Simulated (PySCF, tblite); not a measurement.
# C₄H₁₂FPSi₂: geometry, infrared bands and NMR shifts

What infrared bands and NMR shifts should C₄H₁₂FPSi₂ (`C[C@@H]1C[C@H]1[SiH2]P[SiH2]F`) show?

Computed with tblite 0.8.0 and PySCF 2.14.0, with density-fitted response routines of our own, on a single molecule in the gas phase. Atoms count from 0, in the outputs and in this text.

### 1 Starting geometry

20 atoms, charge 0, multiplicity 1; geometry from: force field or distance geometry start.

Bonds of the start (Å): C0–C1 1.49, C1–C2 1.53, C2–C3 1.50, C3–Si4 1.87, Si4–P5 2.22, P5–Si6 2.20, Si6–F7 1.68, C3–C1 1.50, C0–H8 1.12, C0–H9 1.11, C0–H10 1.10, C1–H11 1.09, C2–H12 1.11, C2–H13 1.10, C3–H14 1.11, Si4–H15 1.48, Si4–H16 1.46, P5–H17 1.46, Si6–H18 1.48, Si6–H19 1.47.

### 2 Relaxing the molecule with GFN2-xTB

Job settings and geometry (Å):

```
{"job": {"kind": "relax", "xc": "GFN2-xTB", "basis": "xTB"}, "charge": 0, "multiplicity": 1}
C     -3.355600     0.310200     0.184200
C     -1.871700     0.421600     0.147900
C     -1.241300    -0.540100    -0.855300
C     -0.992100    -0.698300     0.610300
Si     0.759300    -0.273400     1.123400
P      1.846700     0.287700    -0.731300
Si     3.990000     0.570100    -0.342900
F      4.744500     1.051700    -1.759200
H     -3.738000     1.117300    -0.491000
H     -3.729700    -0.657800    -0.212000
H     -3.818000     0.435500     1.176500
H     -1.435800     1.415300     0.287600
H     -1.891100    -1.311500    -1.311700
H     -0.434000    -0.138500    -1.480900
H     -1.487800    -1.516800     1.178000
H      0.730300     0.860400     2.076900
H      1.435600    -1.400800     1.752300
H      1.684200    -0.814000    -1.669400
H      4.637800    -0.684000     0.100100
H      4.161500     1.576200     0.716100
```

The run is started by

```sh
> OMP_NUM_THREADS=1 python probes_run.py task.json out
```

This one command runs all jobs of the session in turn.

The program printed:

```text
step      E/eV     max force
  0    -691.53517    1.713
  1    -691.72235    1.069
  2    -691.83536    0.934
  3    -691.89299    0.931
  4    -691.99598    0.618
  5    -692.02849    0.452
  6    -692.05519    0.288
  7    -692.06973    0.290
  8    -692.08463    0.274
  9    -692.09796    0.293
 10    -692.11169    0.322
 11    -692.12344    0.277
 12    -692.13386    0.208
 13    -692.14386    0.240
 14    -692.15412    0.254
 15    -692.16297    0.303
 16    -692.16954    0.229
 17    -692.17495    0.167
 18    -692.18070    0.173
 19    -692.18715    0.200
 20    -692.19395    0.180
 21    -692.20048    0.152
 22    -692.20630    0.166
 23    -692.21102    0.136
 24    -692.21432    0.125
 25    -692.21624    0.094
 26    -692.21754    0.098
 27    -692.21897    0.121
 28    -692.22094    0.142
 29    -692.22345    0.137
 30    -692.22613    0.126
 31    -692.22856    0.093
 32    -692.23052    0.091
 33    -692.23215    0.084
 34    -692.23367    0.078
 35    -692.23519    0.091
 36    -692.23678    0.104
 37    -692.23838    0.095
 38    -692.23993    0.092
 39    -692.24140    0.083
 40    -692.24268    0.098
 41    -692.24370    0.088
 42    -692.24458    0.074
 43    -692.24552    0.095
 44    -692.24674    0.099
 45    -692.24838    0.107
 46    -692.25021    0.096
 47    -692.25189    0.107
 48    -692.25318    0.076
 49    -692.25421    0.097
 50    -692.25501    0.081
 51    -692.25581    0.056
 52    -692.25637    0.057
 53    -692.25718    0.074
 54    -692.25792    0.068
 55    -692.25851    0.045
 56    -692.25883    0.036
 57    -692.25909    0.036
 58    -692.25942    0.049
 59    -692.25990    0.067
 60    -692.26050    0.059
 61    -692.26107    0.045
 62    -692.26146    0.041
 63    -692.26172    0.036
 64    -692.26192    0.036
 65    -692.26211    0.032
 66    -692.26226    0.030
 67    -692.26238    0.025
 68    -692.26248    0.024
 69    -692.26259    0.020
 70    -692.26270    0.022
 71    -692.26281    0.024
 72    -692.26291    0.023
 73    -692.26299    0.021
 74    -692.26307    0.019
 75    -692.26315    0.024
 76    -692.26325    0.033
 77    -692.26336    0.028
 78    -692.26345    0.029
 79    -692.26353    0.025
 80    -692.26360    0.018
 81    -692.26366    0.017
 82    -692.26371    0.015
 83    -692.26375    0.014
 84    -692.26380    0.016
 85    -692.26388    0.020
 86    -692.26397    0.021
 87    -692.26404    0.019
 88    -692.26409    0.019
 89    -692.26415    0.017
 90    -692.26423    0.020
 91    -692.26435    0.025
 92    -692.26452    0.038
 93    -692.26475    0.046
 94    -692.26506    0.045
 95    -692.26546    0.042
 96    -692.26584    0.037
 97    -692.26612    0.035
 98    -692.26636    0.038
 99    -692.26663    0.039
100    -692.26706    0.051
101    -692.26776    0.074
102    -692.26863    0.081
103    -692.26953    0.066
104    -692.27036    0.056
105    -692.27072    0.080
106    -692.27129    0.041
107    -692.27155    0.035
108    -692.27182    0.026
109    -692.27205    0.036
110    -692.27240    0.038
111    -692.27292    0.035
112    -692.27334    0.028
113    -692.27359    0.024
114    -692.27371    0.021
115    -692.27382    0.020
116    -692.27397    0.022
117    -692.27417    0.025
118    -692.27430    0.017
119    -692.27436    0.012
120    -692.27440    0.014
121    -692.27445    0.019
122    -692.27452    0.024
123    -692.27460    0.026
124    -692.27468    0.022
125    -692.27476    0.022
126    -692.27486    0.032
127    -692.27498    0.034
128    -692.27512    0.027
129    -692.27524    0.023
130    -692.27535    0.023
131    -692.27549    0.026
132    -692.27561    0.025
133    -692.27569    0.018
134    -692.27573    0.012
135    -692.27576    0.014
136    -692.27580    0.013
137    -692.27583    0.015
138    -692.27585    0.011
139    -692.27587    0.013
140    -692.27588    0.011
141    -692.27590    0.012
142    -692.27592    0.013
143    -692.27594    0.013
144    -692.27596    0.012
145    -692.27598    0.011
146    -692.27601    0.015
147    -692.27603    0.016
148    -692.27605    0.013
149    -692.27608    0.013
150    -692.27610    0.014
151    -692.27613    0.012
152    -692.27616    0.013
153    -692.27620    0.017
154    -692.27625    0.018
155    -692.27633    0.021
156    -692.27643    0.029
157    -692.27655    0.034
158    -692.27668    0.027
159    -692.27678    0.020
160    -692.27684    0.017
161    -692.27689    0.023
162    -692.27695    0.029
163    -692.27703    0.023
164    -692.27711    0.019
165    -692.27717    0.014
166    -692.27719    0.012
167    -692.27722    0.014
168    -692.27725    0.012
169    -692.27728    0.012
170    -692.27730    0.012
171    -692.27732    0.011
172    -692.27733    0.009
```

Relaxation path: (not every step is listed)

```csv
step,energy from step 0 (eV),largest force (eV/Å)
0,0.0000,1.7126
1,-0.1872,1.0687
2,-0.3002,0.9339
3,-0.3578,0.9315
4,-0.4608,0.6175
5,-0.4933,0.4520
6,-0.5200,0.2883
7,-0.5346,0.2903
8,-0.5495,0.2745
23,-0.6758,0.1360
38,-0.7048,0.0919
53,-0.7220,0.0738
68,-0.7273,0.0236
83,-0.7286,0.0144
98,-0.7312,0.0381
113,-0.7384,0.0237
128,-0.7400,0.0272
143,-0.7408,0.0135
158,-0.7415,0.0274
167,-0.7421,0.0136
168,-0.7421,0.0122
169,-0.7421,0.0119
170,-0.7421,0.0123
171,-0.7422,0.0112
172,-0.7422,0.0094
```

Distances of close pairs at the start and the end, largest changes first:

```csv
bond,before (Å),after (Å),change (Å)
P5–H17,1.456,1.382,-0.074
Si6–F7,1.675,1.609,-0.066
C1–C2,1.526,1.491,-0.035
C0–H8,1.120,1.089,-0.031
C3–H14,1.113,1.084,-0.029
C2–H12,1.107,1.081,-0.027
P5–Si6,2.196,2.222,+0.026
C0–H9,1.111,1.088,-0.023
```

The end geometry stands in the next job.

### 3 Harmonic vibrations with GFN2-xTB

Job settings and geometry (Å):

```
{"job": {"kind": "ir", "xc": "GFN2-xTB", "basis": "xTB"}, "charge": 0, "multiplicity": 1}
C     -3.192410     0.588473     0.332628
C     -1.782683     0.326218    -0.129483
C     -1.467329    -0.873154    -0.956772
C     -0.995750    -0.809810     0.473160
Si     0.824833    -0.573821     0.881348
P      1.723663     0.572518    -0.819256
Si     3.801970     0.789666    -0.062395
F      4.711343     1.229549    -1.315036
H     -3.737093     1.163691    -0.414595
H     -3.721529    -0.347291     0.499986
H     -3.190730     1.153355     1.263697
H     -1.223696     1.227081    -0.362234
H     -2.266090    -1.559654    -1.198256
H     -0.729615    -0.770895    -1.740979
H     -1.549786    -1.431863     1.166479
H      0.980093     0.240962     2.092856
H      1.472337    -1.874644     1.105220
H      1.994970    -0.528081    -1.610506
H      4.464050    -0.414751     0.423134
H      3.878306     1.903128     0.870690
```

The program printed:

```text
mode    cm-1     km/mol
  1      21.6      0.12
  2      28.4      3.25
  3      43.2      0.20
  4      64.7      0.62
  5     108.7      0.07
  6     151.0      0.32
  7     169.9      4.50
  8     179.9      2.25
  9     250.8      0.39
 10     358.6      3.22
 11     389.1     11.97
 12     424.5     72.26
 13     433.3     10.52
 14     484.6     43.63
 15     506.7     26.80
 16     559.8     13.61
 17     578.2     51.90
 18     632.3    251.74
 19     668.2     80.94
 20     698.9    344.79
 21     730.7    136.50
 22     744.3     50.10
 23     762.0    112.60
 24     779.4    388.23
 25     819.9    237.10
 26     846.8      2.45
 27     884.4      4.06
 28     922.1      7.99
 29     953.2     18.39
 30    1033.1     29.84
 31    1064.2      4.37
 32    1080.2      0.92
 33    1091.7     14.89
 34    1116.6      5.56
 35    1177.4      1.51
 36    1238.2      2.29
 37    1264.7      8.77
 38    1399.0      9.77
 39    1418.4      7.13
 40    1473.9      7.54
 41    1493.1      2.06
 42    1499.8      2.96
 43    2187.1    256.98
 44    2209.9    174.96
 45    2289.3    252.87
 46    2310.4     26.86
 47    2331.9    339.66
 48    3013.6     30.94
 49    3015.0     11.55
 50    3023.3     34.63
 51    3030.2     14.24
 52    3035.3     59.83
 53    3063.2     31.97
 54    3081.6     60.31
```

Which atoms move in the most intense modes:

```csv
cm⁻¹,km/mol,atoms
632,251.7,"H16 39 %, H15 30 %"
699,344.8,"H18 37 %, H19 29 %, H17 15 %"
779,388.2,"H15 40 %, H16 39 %"
820,237.1,"F7 57 %, Si6 41 %"
2187,257.0,H16 95 %
2210,175.0,H15 94 %
2289,252.9,H18 92 %
2332,339.7,"H19 54 %, H17 41 %"
```

### 4 NMR shieldings: PBE0/pcSseg-1

Settings changed since step 3:

```diff
@@ -1,2 +1,2 @@
-{"job": {"kind": "ir", "xc": "GFN2-xTB", "basis": "xTB"}, "charge": 0, "multiplicity": 1}
+{"job": {"kind": "nmr", "xc": "PBE0", "basis": "pcSseg-1"}, "charge": 0, "multiplicity": 1}
 C     -3.192410     0.588473     0.332628
```

Level: GIAO PBE0/pcSseg-1 NMR shielding, non-relativistic, gas phase.

The program printed:

```text
coarse grid: 17744 points
cycle   1  E = -1179.0111763613  dE =  7.337e-01  |g| = 6.365e-01  |ddm| = 3.968e+00
cycle   2  E = -1178.9349243577  dE =  7.625e-02  |g| = 9.446e-01  |ddm| = 1.271e+00
cycle   3  E = -1179.0918482965  dE = -1.569e-01  |g| = 6.899e-02  |ddm| = 7.835e-01
cycle   4  E = -1179.0925792744  dE = -7.310e-04  |g| = 3.202e-02  |ddm| = 7.847e-02
cycle   5  E = -1179.0927994286  dE = -2.202e-04  |g| = 6.055e-03  |ddm| = 3.273e-02
cycle   6  E = -1179.0928074933  dE = -8.065e-06  |g| = 2.338e-03  |ddm| = 9.514e-03
final grid: 156680 points
cycle   7  E = -1179.1450438926  dE = -3.963e-05  |g| = 9.528e-03  |ddm| = 3.634e-02
cycle   8  E = -1179.1450281390  dE =  1.575e-05  |g| = 1.230e-02  |ddm| = 2.158e-02
cycle   9  E = -1179.1450677827  dE = -3.964e-05  |g| = 6.578e-04  |ddm| = 1.242e-02
cycle  10  E = -1179.1450678763  dE = -9.356e-08  |g| = 2.129e-04  |ddm| = 9.234e-04
cycle  11  E = -1179.1450678876  dE = -1.128e-08  |g| = 4.808e-05  |ddm| = 2.590e-04
cycle  12  E = -1179.1450678880  dE = -4.907e-10  |g| = 1.484e-05  |ddm| = 6.848e-05
converged SCF energy = -1179.1450678880

GIAO shielding tensors (ppm)
atom      isotropic    diamagn.    paramagn.     s11        s22        s33       span
  0 C      165.526     243.679     -78.154    146.218    159.939    190.420     44.202
  1 C      174.929     252.735     -77.806    145.208    167.140    212.439     67.231
  2 C      175.116     254.379     -79.263    146.886    171.234    207.228     60.341
  3 C      186.234     255.979     -69.745    149.778    185.238    223.685     73.907
  4 Si     401.734     882.323    -480.589    352.076    401.769    451.355     99.279
  5 P      633.986     971.293    -337.307    553.447    629.098    719.413    165.966
  6 Si     330.012     875.615    -545.604    245.688    334.141    410.206    164.517
  7 F      397.267     461.727     -64.460    352.989    407.819    430.995     78.006
  8 H       29.920      27.370       2.549     24.852     26.911     37.995     13.143
  9 H       31.531      29.232       2.299     26.680     29.318     38.595     11.915
 10 H       30.037      28.722       1.315     24.767     27.781     37.563     12.796
 11 H       30.767      33.809      -3.042     22.048     31.119     39.133     17.086
 12 H       31.294      32.933      -1.639     25.112     27.735     41.034     15.921
 13 H       31.335      33.881      -2.546     23.645     30.710     39.650     16.005
 14 H       32.207      33.735      -1.528     24.474     29.564     42.584     18.109
 15 H       27.469      31.259      -3.790     23.011     26.429     32.967      9.956
 16 H       27.013      30.809      -3.797     22.368     25.568     33.101     10.733
 17 H       31.155      32.235      -1.081     24.333     29.480     39.651     15.317
 18 H       25.850      27.668      -1.819     21.261     25.721     30.567      9.306
 19 H       26.157      28.562      -2.405     21.984     25.329     31.157      9.173
```

Wall time 83 s (1 thread of Arm Neoverse N1, shared host); peak memory 0.9 GiB.

The references, computed at this level on geometries of the same kind, shield at (ppm): 1H TMS 31.72, 13C TMS 186.9, 29Si TMS 349.2, 19F CFCl3 170.9, 31P H3PO4 318.4. Their shielding less the atom's gives the shift. The references are single molecules in the gas phase, so shifts against H2O, NH3, PH3, H3PO4 or CFCl3 are not on the usual liquid scales and can be off by tens of ppm. Atoms listed in one row are averaged.

```csv
atoms,environment,σ (ppm),δ (ppm),δ scaled to CDCl3
C0,methyl carbon,165.5,21.4,19.0
C1,three-membered-ring carbon,174.9,12.0,9.8
C2,three-membered-ring carbon,175.1,11.8,9.6
C3,three-membered-ring carbon,186.2,0.7,-1.2
H18,"hydrogen on a silicon bonded to F, P",25.85,5.87,–
H19,"hydrogen on a silicon bonded to F, P",26.16,5.56,–
H16,"hydrogen on a silicon bonded to C, P",27.01,4.70,–
H15,"hydrogen on a silicon bonded to C, P",27.47,4.25,–
"H8, H9, H10",hydrogen on a methyl carbon,30.50,1.22,1.26
H11,hydrogen on a three-membered-ring carbon,30.77,0.95,1.00
H17,hydrogen on a phosphorus bonded to 2 Si,31.15,0.56,–
H12,hydrogen on a three-membered-ring carbon,31.29,0.42,0.50
H13,hydrogen on a three-membered-ring carbon,31.34,0.38,0.47
H14,hydrogen on a three-membered-ring carbon,32.21,-0.49,-0.36
Si6,"silicon bonded to F, P, 2 H",330.0,19.1,–
Si4,"silicon bonded to C, P, 2 H",401.7,-52.6,–
P5,"phosphorus bonded to 2 Si, H",634.0,-315.6,–
F7,fluorine bonded to Si,397.3,-226.3,–
```

The scaled column applies a straight-line fit of computed shieldings to shifts measured in CDCl3, and one for carbons that bear F (root-mean-square error 0.16 ppm for H, 1.9 ppm for C).

Charges from the same density, by scheme (e):

```csv
atoms,Mulliken,IAO,Hirshfeld,ESP fit
C0,-0.18,-0.42,-0.11,-0.50
C1,-0.32,-0.11,-0.03,0.20
C2,-0.15,-0.28,-0.09,-0.50
C3,-0.48,-0.42,-0.14,-0.19
Si4,0.50,0.58,0.28,0.37
P5,-0.45,-0.25,-0.05,-0.43
Si6,0.80,0.93,0.37,0.70
F7,-0.43,-0.54,-0.21,-0.32
```

Mayer bond orders: C0–C1 1.06, C1–C2 0.94, C2–C3 0.95, C3–Si4 0.89, Si4–P5 0.95, P5–Si6 0.95, Si6–F7 0.91, C3–C1 0.91.

Ring of atoms C1, C2, C3: NICS(0) -46.3, NICS(1) -9.3, NICS(1)zz -26.0 ppm (means of both faces).

The two faces differ (NICS(1)zz -28.9 and -23.0 ppm).

In rings of three or four atoms NICS is ruled by the nearby σ bonds, so it says little on aromaticity.

### 5 Results

```
                                                              quantity                                                            value
                             strongest single infrared mode (GFN2-xTB)                                             779 cm⁻¹, 388 km/mol
                                          zero-point energy (GFN2-xTB)                                                    90.3 kcal/mol
                                13C shifts against TMS (PBE0/pcSseg-1)                                        21.4, 12.0, 11.8, 0.7 ppm
1H shifts against TMS (PBE0/pcSseg-1, means over atoms taken as alike)  5.87, 5.56, 4.70, 4.25, 1.22, 0.95, 0.56, 0.42, 0.38, -0.49 ppm
                               29Si shifts against TMS (PBE0/pcSseg-1)                                                  19.1, -52.6 ppm
                              31P shifts against H3PO4 (PBE0/pcSseg-1)                                                       -315.6 ppm
                              19F shifts against CFCl3 (PBE0/pcSseg-1)                                                       -226.3 ppm
```

What this shows: The optimisation took 172 steps and gained 0.742 eV; among the close pairs (by a distance rule), P5–H17 changed most, from 1.456 to 1.382 Å. No mode is imaginary among the 54: a minimum at this level. The strongest single mode, at 779 cm⁻¹, moves mainly H15 and H16. GFN2-xTB is a fitted tight-binding method: band positions and strengths are rough. Its intensities can rank the bands wrongly.
